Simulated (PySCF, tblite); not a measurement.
**C4H9B2F2P: geometry, infrared bands and NMR shifts**

What infrared bands and NMR shifts should C4H9B2F2P (`C=CCB(P)CB(F)F`) show?

The runs use tblite 0.8.0 and PySCF 2.14.0, with density-fitted response routines of our own; the level of theory stands in each step. All values are computed, except where a source is named. Atoms are numbered from 0 throughout.

### Step 1. The starting structure

18 atoms, charge 0, multiplicity 1; geometry from: force field or distance geometry start.

Bonds of the start (Å): C0–C1 1.34, C1–C2 1.49, C2–B3 1.59, B3–P4 1.93, B3–C5 1.59, C5–B6 1.59, B6–F7 1.45, B6–F8 1.45, C0–H9 1.09, C0–H10 1.09, C1–H11 1.09, C2–H12 1.10, C2–H13 1.12, P4–H14 1.46, P4–H15 1.46, C5–H16 1.10, C5–H17 1.11.

### Step 2. Geometry optimisation with GFN2-xTB

Job settings and geometry (Å):

```
{"job": {"kind": "relax", "xc": "GFN2-xTB", "basis": "xTB"}, "charge": 0, "multiplicity": 1}
C     -1.888100    -1.131900     0.912100
C     -1.297900    -1.272600    -0.280300
C     -0.907800    -0.100100    -1.116900
B      0.349200     0.674200    -0.523500
P      0.187900     2.513800     0.039400
C      1.754400    -0.071500    -0.411300
B      2.168600    -0.267600     1.110900
F      3.372700     0.355000     1.633500
F      1.365400    -1.102200     1.982200
H     -2.164400    -2.003100     1.505600
H     -2.131300    -0.143800     1.300100
H     -1.084100    -2.280900    -0.633400
H     -0.661300    -0.446700    -2.130300
H     -1.776500     0.596100    -1.208800
H     -0.500800     2.929800    -1.180300
H     -1.027300     2.288600     0.809200
H      1.705200    -1.063200    -0.892600
H      2.527400     0.532300    -0.927300
```

Command:

```sh
$ OMP_NUM_THREADS=1 python probes_run.py task.json out
```

This one command runs all jobs of the session in turn.

The program printed:

```text
step      E/eV     max force
  0    -751.31915    3.683
  1    -751.75254    2.491
  2    -751.82442    4.137
  3    -752.01257    0.694
  4    -752.04195    0.423
  5    -752.06891    0.293
  6    -752.07375    0.180
  7    -752.07956    0.123
  8    -752.08109    0.138
  9    -752.08315    0.089
 10    -752.08399    0.068
 11    -752.08466    0.059
 12    -752.08522    0.062
 13    -752.08591    0.084
 14    -752.08685    0.100
 15    -752.08815    0.103
 16    -752.08965    0.112
 17    -752.09111    0.087
 18    -752.09235    0.105
 19    -752.09345    0.095
 20    -752.09462    0.099
 21    -752.09605    0.111
 22    -752.09797    0.120
 23    -752.10059    0.176
 24    -752.10383    0.182
 25    -752.10731    0.144
 26    -752.11060    0.160
 27    -752.11374    0.154
 28    -752.11693    0.152
 29    -752.12012    0.121
 30    -752.12298    0.143
 31    -752.12218    0.238
 32    -752.12691    0.169
 33    -752.12832    0.121
 34    -752.13115    0.085
 35    -752.13221    0.094
 36    -752.13456    0.127
 37    -752.13624    0.103
 38    -752.13807    0.110
 39    -752.13967    0.122
 40    -752.14209    0.110
 41    -752.14456    0.127
 42    -752.14650    0.085
 43    -752.14771    0.099
 44    -752.14897    0.118
 45    -752.15049    0.110
 46    -752.15453    0.112
 47    -752.15590    0.112
 48    -752.15918    0.119
 49    -752.16200    0.128
 50    -752.16509    0.124
 51    -752.16692    0.141
 52    -752.16876    0.095
 53    -752.17074    0.163
 54    -752.17376    0.209
 55    -752.17618    0.189
 56    -752.17863    0.160
 57    -752.18142    0.129
 58    -752.18571    0.167
 59    -752.19066    0.125
 60    -752.17565    0.740
 61    -752.19419    0.104
 62    -752.19560    0.112
 63    -752.19718    0.510
 64    -752.20181    0.143
 65    -752.20473    0.113
 66    -752.21016    0.477
 67    -752.21486    0.106
 68    -752.21791    0.128
 69    -752.21353    0.650
 70    -752.22371    0.123
 71    -752.22731    0.129
 72    -752.23545    0.498
 73    -752.24398    0.178
 74    -752.25388    0.116
 75    -752.25948    0.462
 76    -752.26899    0.153
 77    -752.27471    0.166
 78    -752.28021    0.477
 79    -752.29126    0.215
 80    -752.29650    0.182
 81    -752.30251    0.378
 82    -752.30734    0.162
 83    -752.31154    0.143
 84    -752.32046    0.161
 85    -752.32502    0.200
 86    -752.33040    0.200
 87    -752.33685    0.180
 88    -752.34273    0.132
 89    -752.34627    0.122
 90    -752.34874    0.190
 91    -752.35070    0.100
 92    -752.35245    0.079
 93    -752.35358    0.068
 94    -752.35440    0.079
 95    -752.35564    0.098
 96    -752.35708    0.090
 97    -752.35834    0.067
 98    -752.35909    0.055
 99    -752.35964    0.063
100    -752.36043    0.068
101    -752.36163    0.065
102    -752.36306    0.069
103    -752.36435    0.091
104    -752.36544    0.108
105    -752.36649    0.102
106    -752.36765    0.070
107    -752.36877    0.055
108    -752.36961    0.054
109    -752.37016    0.067
110    -752.37059    0.052
111    -752.37095    0.044
112    -752.37124    0.036
113    -752.37146    0.034
114    -752.37165    0.037
115    -752.37184    0.036
116    -752.37202    0.032
117    -752.37218    0.032
118    -752.37235    0.028
119    -752.37256    0.032
120    -752.37280    0.037
121    -752.37303    0.039
122    -752.37324    0.044
123    -752.37348    0.044
124    -752.37379    0.047
125    -752.37419    0.049
126    -752.37463    0.040
127    -752.37499    0.040
128    -752.37526    0.036
129    -752.37547    0.040
130    -752.37565    0.038
131    -752.37582    0.035
132    -752.37598    0.031
133    -752.37614    0.027
134    -752.37632    0.027
135    -752.37647    0.030
136    -752.37663    0.037
137    -752.37677    0.035
138    -752.37693    0.030
139    -752.37711    0.034
140    -752.37728    0.029
141    -752.37741    0.035
142    -752.37752    0.025
143    -752.37764    0.033
144    -752.37777    0.028
145    -752.37793    0.030
146    -752.37808    0.027
147    -752.37823    0.025
148    -752.37839    0.032
149    -752.37854    0.031
150    -752.37868    0.033
151    -752.37879    0.030
152    -752.37890    0.023
153    -752.37899    0.022
154    -752.37906    0.017
155    -752.37910    0.017
156    -752.37913    0.011
157    -752.37916    0.014
158    -752.37919    0.015
159    -752.37922    0.013
160    -752.37927    0.015
161    -752.37933    0.018
162    -752.37942    0.027
163    -752.37953    0.033
164    -752.37966    0.032
165    -752.37981    0.035
166    -752.38001    0.039
167    -752.38027    0.039
168    -752.38060    0.046
169    -752.38090    0.045
170    -752.38108    0.023
171    -752.38116    0.017
172    -752.38121    0.014
173    -752.38126    0.018
174    -752.38130    0.018
175    -752.38133    0.015
176    -752.38137    0.015
177    -752.38142    0.022
178    -752.38149    0.024
179    -752.38158    0.021
180    -752.38170    0.031
181    -752.38187    0.039
182    -752.38211    0.046
183    -752.38246    0.052
184    -752.38290    0.057
185    -752.38344    0.056
186    -752.38408    0.065
187    -752.38481    0.084
188    -752.38352    0.182
189    -752.38585    0.057
190    -752.38621    0.042
191    -752.38681    0.047
192    -752.38697    0.036
193    -752.38719    0.022
194    -752.38737    0.026
195    -752.38747    0.021
196    -752.38753    0.023
197    -752.38763    0.021
198    -752.38771    0.023
199    -752.38784    0.029
200    -752.38797    0.034
201    -752.38809    0.029
202    -752.38819    0.026
203    -752.38830    0.021
204    -752.38840    0.024
205    -752.38847    0.025
206    -752.38854    0.021
207    -752.38861    0.016
208    -752.38867    0.015
209    -752.38874    0.016
210    -752.38879    0.013
211    -752.38882    0.011
212    -752.38885    0.010
213    -752.38887    0.012
214    -752.38890    0.013
215    -752.38894    0.015
216    -752.38898    0.019
217    -752.38902    0.019
218    -752.38906    0.016
219    -752.38911    0.016
220    -752.38917    0.017
221    -752.38922    0.015
222    -752.38925    0.014
223    -752.38930    0.018
224    -752.38935    0.018
225    -752.38942    0.017
226    -752.38950    0.019
227    -752.38960    0.031
228    -752.38973    0.027
229    -752.38991    0.033
230    -752.39017    0.037
231    -752.39047    0.046
232    -752.39075    0.041
233    -752.39100    0.043
234    -752.39121    0.035
235    -752.39141    0.029
236    -752.39151    0.027
237    -752.39156    0.021
238    -752.39159    0.015
239    -752.39161    0.009
```

Along the way: (not every step is listed)

| step | energy from step 0 (eV) | largest force (eV/Å) |
| --- | --- | --- |
| 0 | 0.0000 | 3.6832 |
| 1 | -0.4334 | 2.4907 |
| 2 | -0.5053 | 4.1367 |
| 3 | -0.6934 | 0.6935 |
| 4 | -0.7228 | 0.4233 |
| 5 | -0.7498 | 0.2929 |
| 6 | -0.7546 | 0.1801 |
| 7 | -0.7604 | 0.1226 |
| 8 | -0.7619 | 0.1382 |
| 30 | -0.8038 | 0.1430 |
| 52 | -0.8496 | 0.0954 |
| 74 | -0.9347 | 0.1156 |
| 96 | -1.0379 | 0.0902 |
| 118 | -1.0532 | 0.0279 |
| 140 | -1.0581 | 0.0292 |
| 162 | -1.0603 | 0.0271 |
| 184 | -1.0637 | 0.0570 |
| 206 | -1.0694 | 0.0212 |
| 228 | -1.0706 | 0.0269 |
| 234 | -1.0721 | 0.0354 |
| 235 | -1.0723 | 0.0295 |
| 236 | -1.0724 | 0.0275 |
| 237 | -1.0724 | 0.0206 |
| 238 | -1.0724 | 0.0151 |
| 239 | -1.0725 | 0.0094 |

Distances of close pairs at the start and the end, largest changes first:

| bond | before (Å) | after (Å) | change (Å) |
| --- | --- | --- | --- |
| B6–F7 | 1.453 | 1.321 | -0.132 |
| B6–F8 | 1.449 | 1.319 | -0.130 |
| P4–H14 | 1.461 | 1.381 | -0.080 |
| P4–H15 | 1.456 | 1.382 | -0.074 |
| B3–P4 | 1.931 | 1.882 | -0.048 |
| C2–H13 | 1.117 | 1.092 | -0.025 |
| C5–B6 | 1.590 | 1.570 | -0.020 |
| C0–C1 | 1.338 | 1.321 | -0.017 |

The next job starts from the end point, and lists it.

### Step 3. Infrared spectrum with GFN2-xTB

Job settings and geometry (Å):

```
{"job": {"kind": "ir", "xc": "GFN2-xTB", "basis": "xTB"}, "charge": 0, "multiplicity": 1}
C     -2.336528    -0.829412     0.782236
C     -1.229996    -1.093780     0.111286
C     -0.811751    -0.387827    -1.150209
B      0.339705     0.616564    -0.724294
P     -0.081071     2.408028    -0.327869
C      1.849478     0.122431    -0.642350
B      2.119228    -0.380685     0.819894
F      2.304056     0.445024     1.834644
F      2.132589    -1.653615     1.166111
H     -2.593782    -1.355720     1.685427
H     -3.041821    -0.086411     0.445390
H     -0.537107    -1.841519     0.473206
H     -0.478493    -1.137386    -1.870280
H     -1.678448     0.127509    -1.569670
H     -1.255303     2.195414     0.367735
H      0.716972     2.572274     0.788583
H      2.055365    -0.675052    -1.354925
H      2.518150     0.960479    -0.846572
```

The program printed:

```text
mode    cm-1     km/mol
  1      28.8      0.61
  2      29.8      0.01
  3      50.3      0.17
  4      65.1      0.99
  5      95.2      1.71
  6     163.2      2.78
  7     200.1     10.86
  8     227.6      0.25
  9     242.4      1.03
 10     321.9      1.57
 11     371.4     24.65
 12     424.2      4.62
 13     430.6     22.41
 14     493.6     44.67
 15     573.9     13.99
 16     638.2     25.23
 17     649.1     69.22
 18     737.3      9.84
 19     768.4     10.73
 20     817.0      9.01
 21     837.9      4.74
 22     887.9     27.15
 23     938.9      5.55
 24     952.8     16.10
 25    1010.6    106.54
 26    1027.8     30.53
 27    1077.6    235.42
 28    1107.2      8.63
 29    1117.8    246.75
 30    1125.7     21.05
 31    1171.5     21.47
 32    1217.4     21.05
 33    1247.6    405.13
 34    1273.1    355.75
 35    1292.5     27.57
 36    1409.3      5.64
 37    1450.5      6.40
 38    1476.2      2.85
 39    1702.6     17.37
 40    2322.0     80.04
 41    2408.0    129.25
 42    2970.6     35.64
 43    2978.2     16.80
 44    2978.9     15.93
 45    3004.2     25.10
 46    3064.7     24.99
 47    3093.9     23.88
 48    3125.0     45.26
```

The strongest bands and the atoms that carry them (share of the mass-weighted mode):

| cm⁻¹ | km/mol | atoms |
| --- | --- | --- |
| 649 | 69.2 | B3 29 %, H14 22 %, H15 21 % |
| 1011 | 106.5 | H12 20 %, H17 14 %, C2 12 % |
| 1078 | 235.4 | H17 18 %, B3 12 %, H12 12 %, H14 11 % |
| 1118 | 246.8 | H16 38 %, B3 25 %, C5 17 % |
| 1248 | 405.1 | B6 70 %, F7 14 % |
| 1273 | 355.8 | B6 68 %, F8 15 % |
| 2322 | 80.0 | H15 50 %, H14 48 % |
| 2408 | 129.2 | H14 49 %, H15 47 % |

### Step 4. NMR shieldings: PBE0/pcSseg-1

Same as in step 3 but for these lines:

```diff
@@ -1,2 +1,2 @@
-{"job": {"kind": "ir", "xc": "GFN2-xTB", "basis": "xTB"}, "charge": 0, "multiplicity": 1}
+{"job": {"kind": "nmr", "xc": "PBE0", "basis": "pcSseg-1"}, "charge": 0, "multiplicity": 1}
 C     -2.336528    -0.829412     0.782236
```

With the program's defaults for keys left out, this is: GIAO PBE0/pcSseg-1 NMR shielding, non-relativistic, gas phase.

The program printed:

```text
coarse grid: 15896 points
cycle   1  E = -747.9036166904  dE =  9.375e-01  |g| = 7.088e-01  |ddm| = 3.777e+00
cycle   2  E = -747.8653345142  dE =  3.828e-02  |g| = 9.044e-01  |ddm| = 1.022e+00
cycle   3  E = -748.0000066496  dE = -1.347e-01  |g| = 7.266e-02  |ddm| = 5.506e-01
cycle   4  E = -748.0009543739  dE = -9.477e-04  |g| = 2.743e-02  |ddm| = 7.094e-02
cycle   5  E = -748.0011099649  dE = -1.556e-04  |g| = 5.259e-03  |ddm| = 2.448e-02
cycle   6  E = -748.0011171976  dE = -7.233e-06  |g| = 2.299e-03  |ddm| = 1.048e-02
final grid: 150736 points
cycle   7  E = -748.0608109599  dE = -6.917e-05  |g| = 9.898e-03  |ddm| = 3.746e-02
cycle   8  E = -748.0607900205  dE =  2.094e-05  |g| = 1.299e-02  |ddm| = 2.447e-02
cycle   9  E = -748.0608369419  dE = -4.692e-05  |g| = 1.925e-03  |ddm| = 1.535e-02
cycle  10  E = -748.0608378676  dE = -9.257e-07  |g| = 2.876e-04  |ddm| = 1.732e-03
cycle  11  E = -748.0608378861  dE = -1.847e-08  |g| = 1.077e-04  |ddm| = 3.490e-04
cycle  12  E = -748.0608378891  dE = -3.038e-09  |g| = 2.879e-05  |ddm| = 1.366e-04
cycle  13  E = -748.0608378893  dE = -1.924e-10  |g| = 5.016e-06  |ddm| = 3.009e-05
converged SCF energy = -748.0608378893

GIAO shielding tensors (ppm)
atom      isotropic    diamagn.    paramagn.     s11        s22        s33       span
  0 C       60.192     255.071    -194.879    -53.671     77.522    156.726    210.396
  1 C       48.357     260.784    -212.427    -72.360     55.858    161.573    233.933
  2 C      142.493     251.712    -109.219    113.520    148.876    165.083     51.563
  3 B       10.570     194.635    -184.065    -69.061    -19.626    120.396    189.457
  4 P      527.297     969.775    -442.477    469.337    504.874    607.680    138.344
  5 C      159.894     259.367     -99.473    121.357    167.982    190.342     68.986
  6 B       73.404     194.267    -120.862     47.968     80.688     91.557     43.589
  7 F      235.563     468.611    -233.049     60.105    284.911    361.672    301.567
  8 F      236.137     468.211    -232.074     59.216    296.413    352.782    293.566
  9 H       26.300      30.538      -4.239     23.182     25.314     30.404      7.222
 10 H       26.177      32.289      -6.113     22.420     25.796     30.314      7.894
 11 H       25.789      34.572      -8.782     23.652     24.602     29.114      5.462
 12 H       29.070      32.101      -3.031     26.103     27.789     33.319      7.216
 13 H       28.892      33.247      -4.355     26.555     28.123     32.000      5.445
 14 H       29.174      32.985      -3.812     24.296     27.764     35.460     11.163
 15 H       29.173      32.138      -2.965     24.172     27.875     35.472     11.300
 16 H       29.934      32.341      -2.407     27.112     27.825     34.865      7.753
 17 H       29.542      30.726      -1.184     25.971     29.027     33.629      7.658
```

Run time: 1.7 min. Hardware: 1 thread of Intel Xeon at 2.50GHz, shared host; peak memory 0.93 GiB.

The references, computed at this level on geometries of the same kind, shield at (ppm): ¹H TMS 31.72, ¹³C TMS 186.9, ¹⁹F CFCl3 170.9, ³¹P H3PO4 318.4, ¹¹B BF3·OEt2 100.1. Their shielding less the atom's gives the shift. The references are single molecules in the gas phase, so shifts against H2O, NH3, PH3, H3PO4 or CFCl3 are not on the usual liquid scales and can be off by tens of ppm. Atoms listed in one row are averaged.

| atoms | environment | σ (ppm) | δ (ppm) | δ scaled to CDCl3 |
| --- | --- | --- | --- | --- |
| C1 | alkene CH | 48.4 | 138.6 | 133.3 |
| C0 | terminal =CH2 carbon | 60.2 | 126.7 | 121.8 |
| C2 | allylic sp3 CH2 bonded to B | 142.5 | 44.4 | 41.5 |
| C5 | sp3 CH2 bonded to 2 B | 159.9 | 27.0 | 24.5 |
| H11 | hydrogen on an alkene CH | 25.79 | 5.93 | 5.69 |
| H10 | hydrogen on a terminal =CH2 carbon | 26.18 | 5.54 | 5.33 |
| H9 | hydrogen on a terminal =CH2 carbon | 26.30 | 5.42 | 5.21 |
| H12, H13 | hydrogen on an allylic sp3 CH2 bonded to B | 28.98 | 2.74 | 2.68 |
| H14, H15 | hydrogen on a phosphorus bonded to B | 29.17 | 2.54 | – |
| H16, H17 | hydrogen on an sp3 CH2 bonded to 2 B | 29.74 | 1.98 | 1.97 |
| B3 | boron bonded to 2 C, P | 10.6 | 89.5 | – |
| B6 | boron bonded to C, 2 F | 73.4 | 26.7 | – |
| P4 | phosphorus bonded to B, 2 H | 527.3 | -208.9 | – |
| F7, F8 | fluorine bonded to B | 235.9 | -64.9 | – |

The scaled column applies a straight-line fit of computed shieldings to shifts measured in CDCl3, and one for carbons that bear F (root-mean-square error 0.16 ppm for H, 1.9 ppm for C).

Charges from the same density, by scheme (e):

| atoms | Mulliken | IAO | Hirshfeld | ESP fit |
| --- | --- | --- | --- | --- |
| C0 | -0.14 | -0.32 | -0.10 | -0.59 |
| C1 | -0.31 | -0.12 | -0.03 | 0.01 |
| C2 | -0.32 | -0.40 | -0.14 | -0.42 |
| B3 | 0.18 | 0.12 | 0.14 | 0.43 |
| P4 | -0.05 | 0.09 | 0.01 | -0.41 |
| C5 | -0.63 | -0.59 | -0.22 | -0.69 |
| B6 | 0.78 | 0.74 | 0.31 | 0.72 |
| F7, F8 | -0.29 | -0.32 | -0.14 | -0.29 |

Mayer bond orders: C0–C1 1.97, C1–C2 1.02, C2–B3 0.98, B3–P4 1.20, B3–C5 1.01, C5–B6 0.98, B6–F7 1.10, B6–F8 1.10.

### Step 5. What came out

| quantity | value |
| --- | --- |
| strongest single infrared mode (GFN2-xTB) | 1248 cm⁻¹, 405 km/mol |
| zero-point energy (GFN2-xTB) | 79.5 kcal/mol |
| ¹³C shifts against TMS (PBE0/pcSseg-1) | 138.6, 126.7, 44.4, 27.0 ppm |
| ¹H shifts against TMS (PBE0/pcSseg-1, means over atoms taken as alike) | 5.93, 5.54, 5.42, 2.74, 2.54, 1.98 ppm |
| ¹¹B shifts against BF3·OEt2 (PBE0/pcSseg-1) | 89.5, 26.7 ppm |
| ³¹P shifts against H3PO4 (PBE0/pcSseg-1) | -208.9 ppm |
| ¹⁹F shifts against CFCl3 (PBE0/pcSseg-1, means over atoms taken as alike) | -64.9 ppm |

In words: Relaxing lowered the energy by 1.072 eV in 239 steps; the close pair that moved most is B6–F7, from 1.453 to 1.321 Å. All 48 modes are real, so the xTB geometry is a minimum. The strongest single mode, at 1248 cm⁻¹, moves mainly B6. Unscaled tight-binding wavenumbers are off by several per cent, some by more. Its intensities can rank the bands wrongly. C1 (alkene CH) lies farthest downfield among carbon, at 138.6 ppm; as expected for a trigonal carbon in a double bond. H11 (hydrogen on an alkene CH) lies farthest downfield among hydrogen, at 5.93 ppm; attached to an sp2 carbon and in the plane of the double bond. At PBE0/pcSseg-1: Shielding is most anisotropic at F7, F8 (span 298 ppm, paramagnetic term -233 ppm).
